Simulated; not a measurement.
**C2H5FSeSi: vertical spin-state energies in Python**

The task is vertical spin-state energies, for C2H5FSeSi. SMILES: C=C(F)[SiH2][SeH].

Program: an electronic-structure code, driven from Python. Level of theory: B3LYP/6-31G*. These are calculated values, not measurements.

## 1. Starting point

Bond lengths: C1–C2 1.314 Å, C2–F3 1.371 Å, C2–Si4 1.885 Å, Si4–Se5 2.225 Å, C1–H6 1.160 Å, C1–H7 1.045 Å, Si4–H8 1.485 Å, Si4–H9 1.399 Å, Se5–H10 1.562 Å. Angles: C1–C2–F3 121.9°, C1–C2–Si4 119.4°, F3–C2–Si4 118.8°, C2–C1–H6 116.4°, C2–C1–H7 125.5°, H6–C1–H7 118.0°, C2–Si4–Se5 110.7°, C2–Si4–H8 106.1°, C2–Si4–H9 108.9°, Se5–Si4–H8 109.5°, Se5–Si4–H9 112.0°, H8–Si4–H9 109.5°, Si4–Se5–H10 93.1°.

No structure file is read: the coordinates are typed or built in the script.

## 2. Script

run_spin.py reads:

```python
'''Gap between spin states of C2H5FSeSi at one geometry.'''

from dataclasses import dataclass
import logging
import sys

import dft as az
from ase import Atoms

logging.basicConfig(stream=sys.stdout, format='[%(levelname)s] %(message)s')
logger = logging.getLogger('dft_job')
logger.setLevel(logging.INFO)


@dataclass(frozen=True)
class RunConfig:
    basis: str = '6-31G*'
    functional: str = 'B3LYP'


settings = RunConfig()


def main() -> None:
    atoms = Atoms(['C', 'C', 'F', 'Si', 'Se', 'H', 'H', 'H', 'H', 'H'], positions=[
        (-1.1805, 0.7478, 0.6296),
        (-0.4453, 0.7704, -0.4593),
        (-0.4876, 1.8206, -1.3391),
        (0.7407, -0.6544, -0.8034),
        (2.193, -0.8886, 0.8659),
        (-1.8763, 1.6596, 0.8016),
        (-1.2121, -0.0326, 1.3245),
        (-0.0987, -1.8753, -0.9042),
        (1.3794, -0.4256, -2.0265),
        (1.0706, -1.173, 1.9138),
    ])
    system = az.Crystal.molecule_from_ase(atoms)

    setup = (
        system.calculation()
        .basis(gaussian=settings.basis)
        .functional(settings.functional)
        .accuracy('medium')
    )
    found = {}
    for unpaired in [0, 2]:
        report = setup.spin('collinear', total=unpaired).run(threads=1, pin='off').report
        s = unpaired / 2
        found[unpaired] = report['free_energy_ev']
        logger.info(f'2S+1 = {unpaired + 1}: E = {found[unpaired]:.5f} eV, <S^2> = {abs(report["mean_field"]["state"]["spin_squared"]):.3f} (pure state {s * (s + 1):.2f})')
    lowest = min(found, key=found.get)
    for unpaired, e in found.items():
        logger.info(f'multiplicity {unpaired + 1}: {(e - found[lowest]):.3f} eV above the lowest')


if __name__ == '__main__':
    main()
```

## 3. What the engine is handed

The package turns the script's settings into the engine's input (first run):

```yaml
crystal:
  periodic: [false, false, false]
  atoms:
    - { symbol: C, position_ang: [-1.1805, 0.7478, 0.6296] }
    - { symbol: C, position_ang: [-0.4453, 0.7704, -0.4593] }
    - { symbol: F, position_ang: [-0.4876, 1.8206, -1.3391] }
    - { symbol: Si, position_ang: [0.7407, -0.6544, -0.8034] }
    - { symbol: Se, position_ang: [2.193, -0.8886, 0.8659] }
    - { symbol: H, position_ang: [-1.8763, 1.6596, 0.8016] }
    - { symbol: H, position_ang: [-1.2121, -0.0326, 1.3245] }
    - { symbol: H, position_ang: [-0.0987, -1.8753, -0.9042] }
    - { symbol: H, position_ang: [1.3794, -0.4256, -2.0265] }
    - { symbol: H, position_ang: [1.0706, -1.173, 1.9138] }
accuracy: medium
basis:
  gaussian:
    orbitals: "6-31G*"
hamiltonian:
  xc: b3lyp
magnetization:
  spin_polarized: true
  initial_magnetization: 0.0
```

## 4. Launch

Command:

```
$ python run_spin.py
```

The program printed:

```text
[INFO] 2S+1 = 1: E = -78091.88211 eV, <S^2> = 0.000 (pure state 0.00)
[INFO] 2S+1 = 3: E = -78087.63031 eV, <S^2> = 2.006 (pure state 2.00)
[INFO] multiplicity 1: 0.000 eV above the lowest
[INFO] multiplicity 3: 4.252 eV above the lowest
```

It took 20 s on 1 thread of Arm Neoverse V2, shared host; peak memory 0.43 GiB.

## 5. Inputs of later runs

The engine's inputs for the other runs:

Run 2, against run 1:

```diff
@@ -22 +22 @@
-  initial_magnetization: 0.0
+  initial_magnetization: 2.0
```

## 6. Run by run

One row for each of the 2 runs:

```
run  2S+1  energy from run 1 (eV)  <S²>  SCF cycles  CPU time (s)
  1     1                  0.0000  0.00          18           8.3
  2     3                  4.2518  2.01          32            11
```

## 7. What came out

| quantity | value |
| --- | --- |
| runs compared | 2 |
| lowest | run 1 (2S+1 = 1) |
| next above it by | 4.252 eV |

What this shows: In order: multiplicity 1 (+0.00 eV) and multiplicity 3 (+4.25 eV), all at the one geometry. Caveats:
- The geometry is a force-field or estimated start, not a minimum of this method, and the basis set is short of its limit. All parts are taken at fixed geometry, without zero-point energy.
- b3lyp holds the VWN-RPA fit, as in Gaussian; the form of ORCA and Turbomole is b3lyp5.
